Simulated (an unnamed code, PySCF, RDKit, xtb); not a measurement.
# Isomers of C3H8MgO2, a sample narrowed down

A sample of isomers of C3H8MgO2 is drawn. Aim: find which of them has the lowest free energy at 298.15 K, then its properties. The sample is small against all isomers, and the most stable one of this formula need not be in it. One structure proposed beforehand is put among the starts (marked given), to see whether the search confirms or beats it.

Plan: many cheap relaxations first (GFN2-xTB), then density-functional screening, relaxation at PBE0-D4/def2-SVP, vibrations (at GFN2-xTB) and a final energy. The numbers are computed, not measured.

1 further run of the same task is left out (set aside as unsound or not needed).

### Step 1. Drawing up candidates

Isomers were drawn by moving bonds and hydrogen atoms under normal valences; this is a sample, not all of them. O–O, O–halogen and N–halogen bonds and N–N–N chains are not drawn. That gives 1 candidate.

| label | SMILES | spin |
| --- | --- | --- |
| c743 | CC(C)[O][Mg][OH] | singlet |

Candidates are built by distance geometry, with a force field where one applies, in up to four conformers (letters a to d). 5 more come from a given structure, shaken or with two atoms exchanged.

### Step 2. Cheap relaxation of all starts

All 7 starts are relaxed the same way. One of them, c743a (given structure), in full:

Input file start.xyz:

```xyz
14
c743a
C     -0.374100     0.295300     1.161700
C      0.421700    -0.349600     0.080200
C      1.611700    -1.024700     0.687200
Mg    -0.775300     0.976900    -1.982100
O      0.921400     0.606800    -0.863300
O     -2.403200     1.386400    -3.066800
H      0.194300     1.128000     1.672800
H     -1.272300     0.830500     0.673700
H     -0.771300    -0.385700     1.939000
H     -0.189500    -1.114200    -0.408800
H      2.277400    -0.278800     1.235200
H      1.343000    -1.787700     1.452300
H      2.191600    -1.498200    -0.108400
H     -3.188300     1.185800    -2.443800
```

On the command line:

```sh
$ xtb start.xyz --gfn 2 --opt
```

Standard output, cut to the lines that bear on the results:

```text
* xtb version 6.7.1
[...]
          :  # basis functions                  38          :
[...]
          :  # electrons                        34          :
[...]
          :  Hamiltonian                  GFN2-xTB          :
[...]
          :  net charge                          0          :
          :  unpaired electrons                  0          :
[...]
   *** convergence criteria satisfied after 19 iterations ***
[...]
   *** GEOMETRY OPTIMIZATION CONVERGED AFTER 28 ITERATIONS ***
[...]
   *** convergence criteria satisfied after 3 iterations ***
[...]
         ::                     SUMMARY                     ::
         :::::::::::::::::::::::::::::::::::::::::::::::::::::
         :: total energy             -19.210521653240 Eh    ::
         :: gradient norm              0.000981975607 Eh/a0 ::
         :: HOMO-LUMO gap              2.135787614427 eV    ::
         ::.................................................::
         :: SCC energy               -19.396658500550 Eh    ::
         :: -> isotropic ES            0.142727642132 Eh    ::
         :: -> anisotropic ES          0.005174122772 Eh    ::
         :: -> anisotropic XC          0.003426830977 Eh    ::
         :: -> dispersion             -0.007406930917 Eh    ::
         :: repulsion energy           0.186136847310 Eh    ::
         :: add. restraining           0.000000000000 Eh    ::
         :: total charge               0.000000000000 e     ::
         :::::::::::::::::::::::::::::::::::::::::::::::::::::
[...]
        17        2.0000           -0.3932325             -10.7004 (HOMO)
        18                         -0.3147437              -8.5646 (LUMO)
[...]
          | TOTAL ENERGY              -19.210521653240 Eh   |
          | GRADIENT NORM               0.000981975607 Eh/α |
          | HOMO-LUMO GAP               2.135787614427 eV   |
           -------------------------------------------------
[...]
```

### Step 3. The minima found

6 of the 7 relaxations converged; 3 ended on a minimum already found. 3 distinct structures remain:

| label | start | SMILES after | spin | energy (kcal/mol) |
| --- | --- | --- | --- | --- |
| c830 | altered | CC(C)[O][Mg][OH] | singlet | 0.0 |
| c743a | given | CC(C)[O][Mg][OH] | singlet | 0.4 |
| c067 | altered | CC(C)[O][Mg][OH] | triplet | 56.7 |

GFN2-xTB has no spin polarisation, so it can't rank spin states and is rough for open shells.

### Step 4. Single points on the low minima

A choice of the minima (the low ones first, few conformers of a pattern, up to a cap) and the lowest that fell apart get a single point at r2SCAN-D4/def2-SVP on the tight-binding geometry, and one at HF/STO-3G for comparison. The first, c743a:

Input file input.yaml:

```yaml
crystal:
  periodic: [false, false, false]
  atoms:
    - {symbol: C, position_ang: [-0.462275, 0.386932, 1.037481]}
    - {symbol: C, position_ang: [0.277935, -0.500697, 0.037034]}
    - {symbol: C, position_ang: [1.657409, -0.890443, 0.586999]}
    - {symbol: Mg, position_ang: [-0.534355, 1.241270, -2.054867]}
    - {symbol: O, position_ang: [0.474934, 0.141912, -1.170015]}
    - {symbol: O, position_ang: [-2.249750, 1.389577, -2.232547]}
    - {symbol: H, position_ang: [0.121001, 1.291029, 1.214370]}
    - {symbol: H, position_ang: [-1.430275, 0.665896, 0.613103]}
    - {symbol: H, position_ang: [-0.616784, -0.131066, 1.981495]}
    - {symbol: H, position_ang: [-0.311923, -1.422422, -0.122287]}
    - {symbol: H, position_ang: [2.244747, 0.007540, 0.762921]}
    - {symbol: H, position_ang: [1.548425, -1.441658, 1.516846]}
    - {symbol: H, position_ang: [2.176828, -1.509773, -0.139153]}
    - {symbol: H, position_ang: [-2.908819, 0.742704, -2.002480]}
basis:
  gaussian:
    orbitals: def2-SVP
hamiltonian:
  xc: {name: r2SCAN}
  dispersion: d4
scf:
  lower_state_search: "off"
output:
  orbitals: {seedname: orbitals}
```

On the command line:

```sh
$ dft run input.yaml --threads 2 --pin off --max-ram 6090MiB --events-out events.jsonl --progress --plain --runs-dir runs
```

Standard output, cut to the lines that bear on the results:

```text
Warning: RAYON_NUM_THREADS=2 ignored (pool sized by the plan → 2); use --threads N
Functional definition: r2SCAN
  name "r2SCAN"
[...]
1403 factors; their error is unknown
[...]
mean field -12769.33054559 eV, -469.2642421873 hartree, gradient 5.5e-6 eV, S^2 0.000000; 0 other end points of the search recorded, 0 dependent functions left out
reference -12769.33056110 eV, -469.2642427574 hartree; 27, 27 occupied and 101, 101 virtual orbitals, 1403 factors
Total energy: -12769.40150792 eV, -469.2668500048 hartree
Checks for a lower state left out: stability, starts, cluster_reference, orbital_swaps, neighbouring_geometries, increment
```

Wall time 1.9 s (2 threads of Intel Xeon 6975P-C (Granite Rapids), shared host); peak memory 0.17 GiB.

Relative energies in kcal/mol, each column from its lowest structure that stays in one piece:

| label | SMILES | spin | GFN2-xTB | HF/STO-3G | r2SCAN-D4/def2-SVP |
| --- | --- | --- | --- | --- | --- |
| c743a | CC(C)[O][Mg][OH] | singlet | 0.4 | 2.1 | 0.0 |
| c830 | CC(C)[O][Mg][OH] | singlet | 0.0 | 0.0 | 0.0 |
| c067 | CC(C)[O][Mg][OH] | triplet | 56.7 | 141.6 | 77.6 |

### Step 5. Refinement at PBE0-D4/def2-SVP

3 candidates are relaxed at PBE0-D4/def2-SVP (chosen among the lowest in one piece, with other spins of them). The first, c743a:

Input file input.yaml:

```yaml
crystal:
  periodic: [false, false, false]
  atoms:
    - symbol: C
      position_ang: [-0.462275, 0.386932, 1.037481]
    - symbol: C
      position_ang: [0.277935, -0.500697, 0.037034]
    - symbol: C
      position_ang: [1.657409, -0.890443, 0.586999]
    - symbol: Mg
      position_ang: [-0.534355, 1.241270, -2.054867]
    - symbol: O
      position_ang: [0.474934, 0.141912, -1.170015]
    - symbol: O
      position_ang: [-2.249750, 1.389577, -2.232547]
    - symbol: H
      position_ang: [0.121001, 1.291029, 1.214370]
    - symbol: H
      position_ang: [-1.430275, 0.665896, 0.613103]
    - symbol: H
      position_ang: [-0.616784, -0.131066, 1.981495]
    - symbol: H
      position_ang: [-0.311923, -1.422422, -0.122287]
    - symbol: H
      position_ang: [2.244747, 0.007540, 0.762921]
    - symbol: H
      position_ang: [1.548425, -1.441658, 1.516846]
    - symbol: H
      position_ang: [2.176828, -1.509773, -0.139153]
    - symbol: H
      position_ang: [-2.908819, 0.742704, -2.002480]
basis:
  gaussian: {orbitals: def2-SVP}
hamiltonian: {xc: {name: PBE0}, dispersion: d4}
scf: {lower_state_search: off}
relax: {f_tol: 0.006}
```

On the command line:

```sh
$ dft run input.yaml --threads 2 --pin off --max-ram 6090MiB --events-out events.jsonl --progress --plain --runs-dir runs
```

Standard output, cut to the lines that bear on the results:

```text
Warning: RAYON_NUM_THREADS=2 ignored (pool sized by the plan → 2); use --threads N
[...]
Functional definition: PBE0
  name "PBE0"
[...]
1371 factors; integrals over basis functions are off by at most 2.5e-4 eV
[...]
mean field -12762.93640504 eV, -469.0292618561 hartree, gradient 4.0e-6 eV, S^2 0.000000; 0 other end points of the search recorded, 0 dependent functions left out
[...]
Atom 10 at     1.990796     0.406343     0.183449 Å, force     0.000198     0.000186     0.000056 eV/Å
Atom 11 at     2.179775    -1.112677     1.103225 Å, force     0.000015    -0.000019    -0.000054 eV/Å
Atom 12 at     1.910032    -1.163729    -0.659586 Å, force     0.000079     0.000100     0.000168 eV/Å
Atom 13 at    -2.463113     1.978382    -4.057226 Å, force    -0.000309    -0.000425     0.000008 eV/Å
Dipole moment:    -0.064020     0.065670    -0.113973 e Å
Checks for a lower state left out: stability, starts, cluster_reference, orbital_swaps, neighbouring_geometries, increment
```

Wall time 63 s (2 threads of Intel Xeon 6975P-C (Granite Rapids), shared host); peak memory 0.3 GiB.

Energy change by step (eV): 0.0000, -0.2427, -0.3920, -0.4910, -0.5508, -0.6040, -0.6458, -0.6792, -0.7042, -0.7269, -0.7639, -0.7854, -0.7972, -0.7885, -0.8007, -0.8023, -0.8044, -0.8080, -0.8071, -0.8082, -0.8092, -0.8098, -0.8103, -0.8107, -0.8107, -0.8108, -0.8108.

After the run. Bond lengths: C1–C2 1.524 Å, C2–C3 1.524 Å, C2–O5 1.381 Å, Mg4–O5 1.773 Å, Mg4–O6 1.758 Å, C1–H7 1.103 Å, C1–H8 1.101 Å, C1–H9 1.102 Å, C2–H10 1.112 Å, C3–H11 1.103 Å, C3–H12 1.102 Å, C3–H13 1.101 Å, O6–H14 0.950 Å. Some angles: C1–C2–C3 111.4°, C1–C2–O5 110.7°, C3–C2–O5 110.7°, C2–O5–Mg4 174.2°, O5–Mg4–O6 179.2°, C1–C2–H10 107.3°, C3–C2–H10 107.3°, O5–C2–H10 109.1°, C2–C1–H7 110.1°, C2–C1–H8 110.3°.

### Step 6. Ranking at PBE0-D4/def2-SVP

| label | spin | r2SCAN-D4/def2-SVP (kcal/mol) | PBE0-D4/def2-SVP, relaxed (kcal/mol) | time | note |
| --- | --- | --- | --- | --- | --- |
| c830 | singlet | 0.0 | 0.0 | 56 s | same minimum as c743a |
| c743a | singlet | 0.0 | 0.0 | 63 s |  |
| c067 | triplet | 77.6 | 70.7 | 4.5 min |  |

c830: Bond lengths: C1–C2 1.524 Å, C2–C3 1.524 Å, C2–O5 1.381 Å, Mg4–O5 1.773 Å, Mg4–O6 1.758 Å, C1–H7 1.103 Å, C1–H8 1.101 Å, C1–H9 1.102 Å, C2–H10 1.112 Å, C3–H11 1.103 Å, C3–H12 1.102 Å, C3–H13 1.101 Å, O6–H14 0.950 Å. Some angles: C1–C2–C3 111.4°, C1–C2–O5 110.7°, C3–C2–O5 110.7°, C2–O5–Mg4 174.2°, O5–Mg4–O6 179.3°, C1–C2–H10 107.3°, C3–C2–H10 107.3°, O5–C2–H10 109.1°, C2–C1–H7 110.1°, C2–C1–H8 110.3°.

c743a: Bond lengths: C1–C2 1.524 Å, C2–C3 1.524 Å, C2–O5 1.381 Å, Mg4–O5 1.773 Å, Mg4–O6 1.758 Å, C1–H7 1.103 Å, C1–H8 1.101 Å, C1–H9 1.102 Å, C2–H10 1.112 Å, C3–H11 1.103 Å, C3–H12 1.102 Å, C3–H13 1.101 Å, O6–H14 0.950 Å. Some angles: C1–C2–C3 111.4°, C1–C2–O5 110.7°, C3–C2–O5 110.7°, C2–O5–Mg4 174.2°, O5–Mg4–O6 179.2°, C1–C2–H10 107.3°, C3–C2–H10 107.3°, O5–C2–H10 109.1°, C2–C1–H7 110.1°, C2–C1–H8 110.3°.

c067: Bond lengths: C1–C2 1.521 Å, C2–C3 1.522 Å, C2–O5 1.383 Å, Mg4–O5 1.978 Å, Mg4–O6 1.929 Å, C1–H7 1.101 Å, C1–H8 1.101 Å, C1–H9 1.101 Å, C2–H10 1.116 Å, C3–H11 1.101 Å, C3–H12 1.100 Å, C3–H13 1.099 Å, O6–H14 0.965 Å. Some angles: C1–C2–C3 112.8°, C1–C2–O5 112.7°, C3–C2–O5 111.1°, C2–O5–Mg4 139.7°, O5–Mg4–O6 73.2°, C1–C2–H10 108.3°, C3–C2–H10 107.5°, O5–C2–H10 103.8°, C2–C1–H7 109.1°, C2–C1–H8 110.8°.

### Step 7. Harmonic analysis of the finalists

The lowest few in one piece go on as finalists. In this search the thermal terms come from GFN2-xTB at its own nearest minimum. The first, c743a:

Input file start.xyz:

```xyz
14
c743a
C     -0.267635     0.047744     1.762440
C      0.132100    -0.668715     0.477844
C      1.641539    -0.636259     0.268492
Mg    -1.282125     0.723871    -1.967708
O     -0.524189    -0.126316    -0.609163
O     -2.045813     1.547398    -3.320750
H      0.033040     1.107746     1.715348
H     -1.359184     0.007509     1.898604
H      0.206587    -0.405695     2.647288
H     -0.164712    -1.734802     0.586644
H      1.990796     0.406343     0.183449
H      2.179775    -1.112677     1.103225
H      1.910032    -1.163729    -0.659586
H     -2.463113     1.978382    -4.057226
```

On the command line:

```sh
$ xtb start.xyz --gfn 2 --ohess tight
```

Standard output, cut to the lines that bear on the results:

```text
[...]
         ::                     SUMMARY                     ::
         :::::::::::::::::::::::::::::::::::::::::::::::::::::
         :: total energy             -19.218904846495 Eh    ::
         :: gradient norm              0.000256971165 Eh/a0 ::
         :: HOMO-LUMO gap              2.972750462638 eV    ::
         ::.................................................::
         :: SCC energy               -19.404794434959 Eh    ::
         :: -> isotropic ES            0.152449569519 Eh    ::
         :: -> anisotropic ES          0.004354517263 Eh    ::
         :: -> anisotropic XC          0.002725293707 Eh    ::
         :: -> dispersion             -0.007623965564 Eh    ::
         :: repulsion energy           0.185889588464 Eh    ::
         :: add. restraining           0.000000000000 Eh    ::
         :: total charge              -0.000000000000 e     ::
         :::::::::::::::::::::::::::::::::::::::::::::::::::::
[...]
          | TOTAL ENERGY              -19.218904846512 Eh   |
          | TOTAL ENTHALPY            -19.103106662256 Eh   |
          | TOTAL FREE ENERGY         -19.146194228471 Eh   |
          | GRADIENT NORM               0.000257055679 Eh/α |
[...]
```

### Step 8. Zero-point energy and free-energy terms

As xtb prints them, at 298.15 K, with its own treatment of low modes:

| label | SMILES | spin | lowest mode (cm⁻¹) | zero-point (kcal/mol) | G − E (kcal/mol) |
| --- | --- | --- | --- | --- | --- |
| c743a | CC(C)[O][Mg][OH] | singlet | 59 | 66.5 | 45.6 |
| c067 | CC(C)[O][Mg][OH] | triplet | 37 | 66.1 | 44.9 |

### Step 9. The final energy

Each finalist gets a single point at CCSD(T)/def2-SVP + MP2/def2-TZVPP - MP2/def2-SVP.

c743a, CCSD(T)/def2-SVP:

Input file input.yaml:

```yaml
crystal:
  periodic: [false, false, false]
  atoms:
    - {symbol: C, position_ang: [-0.267635, 0.047744, 1.762440]}
    - {symbol: C, position_ang: [0.132100, -0.668715, 0.477844]}
    - {symbol: C, position_ang: [1.641539, -0.636259, 0.268492]}
    - {symbol: Mg, position_ang: [-1.282125, 0.723871, -1.967708]}
    - {symbol: O, position_ang: [-0.524189, -0.126316, -0.609163]}
    - {symbol: O, position_ang: [-2.045813, 1.547398, -3.320750]}
    - {symbol: H, position_ang: [0.033040, 1.107746, 1.715348]}
    - {symbol: H, position_ang: [-1.359184, 0.007509, 1.898604]}
    - {symbol: H, position_ang: [0.206587, -0.405695, 2.647288]}
    - {symbol: H, position_ang: [-0.164712, -1.734802, 0.586644]}
    - {symbol: H, position_ang: [1.990796, 0.406343, 0.183449]}
    - {symbol: H, position_ang: [2.179775, -1.112677, 1.103225]}
    - {symbol: H, position_ang: [1.910032, -1.163729, -0.659586]}
    - {symbol: H, position_ang: [-2.463113, 1.978382, -4.057226]}
basis:
  gaussian: {orbitals: def2-SVP}
correlation: {method: ccsd_t, frozen_orbitals: {H: 0, Mg: 1, C: 1, O: 1}}
```

On the command line:

```sh
$ dft run input.yaml --threads 2 --pin off --max-ram 6090MiB --events-out events.jsonl --progress --plain --runs-dir runs
```

Standard output, cut to the lines that bear on the results:

```text
Warning: RAYON_NUM_THREADS=2 ignored (pool sized by the plan → 2); use --threads N
Functional definition: HF
  name "HF"
[...]
1263 factors; integrals over basis functions are off by at most 1.2e-3 eV
[...]
mean field -12718.86655313 eV, -467.4097246701 hartree, gradient 2.6e-6 eV, S^2 0.000000; 0 other end points of the search recorded, 0 dependent functions left out
6 core orbitals not correlated: weight in the atoms' cores, before any rotation towards them, 1.000 or more for the frozen orbitals, at most 0.000 for the correlated occupied ones
reference -12718.86655313 eV, -467.4097246701 hartree; 21, 21 occupied and 101, 101 virtual orbitals, 1263 factors
second order -22.99276812 eV of doubles, -0.00000000 eV of singles
cycle   1  -23.60297871 eV  change   -6.1e-1 eV  update   1.2e-1
[...]
cycle   9  -24.32407656 eV  change   -3.3e-6 eV  update   2.7e-5
perturbative correction -0.61862232 eV, -0.0227339509 hartree
Total energy: -12743.80925201 eV, -468.3263519472 hartree
```

Wall time 17 s (2 threads of Intel Xeon 6975P-C (Granite Rapids), shared host); peak memory 1 GiB.

### Step 10. c743a at MP2/def2-TZVPP

Input file input.yaml:

```yaml
crystal:
  periodic: [false, false, false]
  atoms:
    - symbol: C
      position_ang: [-0.267635, 0.047744, 1.762440]
    - symbol: C
      position_ang: [0.132100, -0.668715, 0.477844]
    - symbol: C
      position_ang: [1.641539, -0.636259, 0.268492]
    - symbol: Mg
      position_ang: [-1.282125, 0.723871, -1.967708]
    - symbol: O
      position_ang: [-0.524189, -0.126316, -0.609163]
    - symbol: O
      position_ang: [-2.045813, 1.547398, -3.320750]
    - symbol: H
      position_ang: [0.033040, 1.107746, 1.715348]
    - symbol: H
      position_ang: [-1.359184, 0.007509, 1.898604]
    - symbol: H
      position_ang: [0.206587, -0.405695, 2.647288]
    - symbol: H
      position_ang: [-0.164712, -1.734802, 0.586644]
    - symbol: H
      position_ang: [1.990796, 0.406343, 0.183449]
    - symbol: H
      position_ang: [2.179775, -1.112677, 1.103225]
    - symbol: H
      position_ang: [1.910032, -1.163729, -0.659586]
    - symbol: H
      position_ang: [-2.463113, 1.978382, -4.057226]
basis:
  gaussian: {orbitals: def2-TZVPP}
correlation: {method: mp2, frozen_orbitals: {H: 0, Mg: 1, C: 1, O: 1}}
```

On the command line:

```sh
$ dft run input.yaml --threads 2 --pin off --max-ram 6090MiB --events-out events.jsonl --progress --plain --runs-dir runs
```

Standard output, cut to the lines that bear on the results:

```text
Warning: RAYON_NUM_THREADS=2 ignored (pool sized by the plan → 2); use --threads N
[... 2 set-up lines as earlier in the session ...]
[...]
1865 factors; integrals over basis functions are off by at most 1.2e-3 eV
[...]
mean field -12729.26731688 eV, -467.7919456881 hartree, gradient 1.1e-6 eV, S^2 0.000000; 0 other end points of the search recorded, 0 dependent functions left out
6 core orbitals not correlated: weight in the atoms' cores, before any rotation towards them, 1.000 or more for the frozen orbitals, at most 0.000 for the correlated occupied ones
reference -12729.26731688 eV, -467.7919456881 hartree; 21, 21 occupied and 272, 272 virtual orbitals, 1865 factors
second order -32.95373622 eV of doubles, -0.00000000 eV of singles
Total energy: -12762.22105310 eV, -469.0029731574 hartree
```

Run time: 8.1 s. Hardware: 2 threads of Intel Xeon 6975P-C (Granite Rapids), shared host; peak memory 0.86 GiB.

### Step 11. c067 at CCSD(T)/def2-SVP

Input file input.yaml:

```yaml
crystal:
  periodic: [false, false, false]
  atoms:
    - symbol: C
      position_ang: [-0.570454, 0.409911, 1.514118]
    - symbol: C
      position_ang: [-0.033199, -0.641742, 0.554919]
    - symbol: C
      position_ang: [1.403757, -0.373727, 0.131499]
    - symbol: Mg
      position_ang: [-2.390439, 0.027095, -1.443944]
    - symbol: O
      position_ang: [-0.850472, -0.828982, -0.544753]
    - symbol: O
      position_ang: [-0.894266, 1.229087, -1.637678]
    - symbol: H
      position_ang: [-0.574421, 1.388757, 1.009772]
    - symbol: H
      position_ang: [-1.598653, 0.166538, 1.824591]
    - symbol: H
      position_ang: [0.051222, 0.481188, 2.419419]
    - symbol: H
      position_ang: [-0.052488, -1.629890, 1.072251]
    - symbol: H
      position_ang: [1.457327, 0.608861, -0.362156]
    - symbol: H
      position_ang: [2.080069, -0.365640, 0.999366]
    - symbol: H
      position_ang: [1.746547, -1.143623, -0.574641]
    - symbol: H
      position_ang: [-0.119884, 1.010124, -2.169894]
basis:
  gaussian:
    orbitals: def2-SVP
total_charge: 0
magnetization:
  spin_polarized: true
  initial_magnetization: 2
correlation:
  method: ccsd_t
  frozen_orbitals: {H: 0, Mg: 1, C: 1, O: 1}
scf:
  omitted_lower_state_checks: [cluster_reference]
```

On the command line:

```sh
$ dft run input.yaml --threads 2 --pin off --max-ram 6090MiB --events-out events.jsonl --progress --plain --runs-dir runs
```

Standard output, cut to the lines that bear on the results:

```text
Warning: RAYON_NUM_THREADS=2 ignored (pool sized by the plan → 2); use --threads N
[... 2 set-up lines as earlier in the session ...]
[...]
1265 factors; integrals over basis functions are off by at most 1.3e-3 eV
[...]
mean field -12715.91097018 eV, -467.3011090001 hartree, gradient 1.8e-6 eV, S^2 2.013676; 6 other end points of the search recorded, 0 dependent functions left out
6 core orbitals not correlated: weight in the atoms' cores, before any rotation towards them, 1.000 or more for the frozen orbitals, at most 0.000 for the correlated occupied ones
reference -12715.91097018 eV, -467.3011090001 hartree; 22, 20 occupied and 100, 102 virtual orbitals, 1265 factors
second order -21.87000450 eV of doubles, -0.00000000 eV of singles
cycle   1  -22.74762895 eV  change   -8.8e-1 eV  update   1.3e-1
[...]
cycle  19  -23.70170599 eV  change   -3.0e-5 eV  update   2.4e-5
perturbative correction -0.70143770 eV, -0.0257773601 hartree
Total energy: -12740.31411388 eV, -468.1979079900 hartree
Checks for a lower state left out: cluster_reference
```

Run time: 83 s. Hardware: 2 threads of Intel Xeon 6975P-C (Granite Rapids), shared host; peak memory 2.6 GiB.

(Part 1 of 2 ends here.)
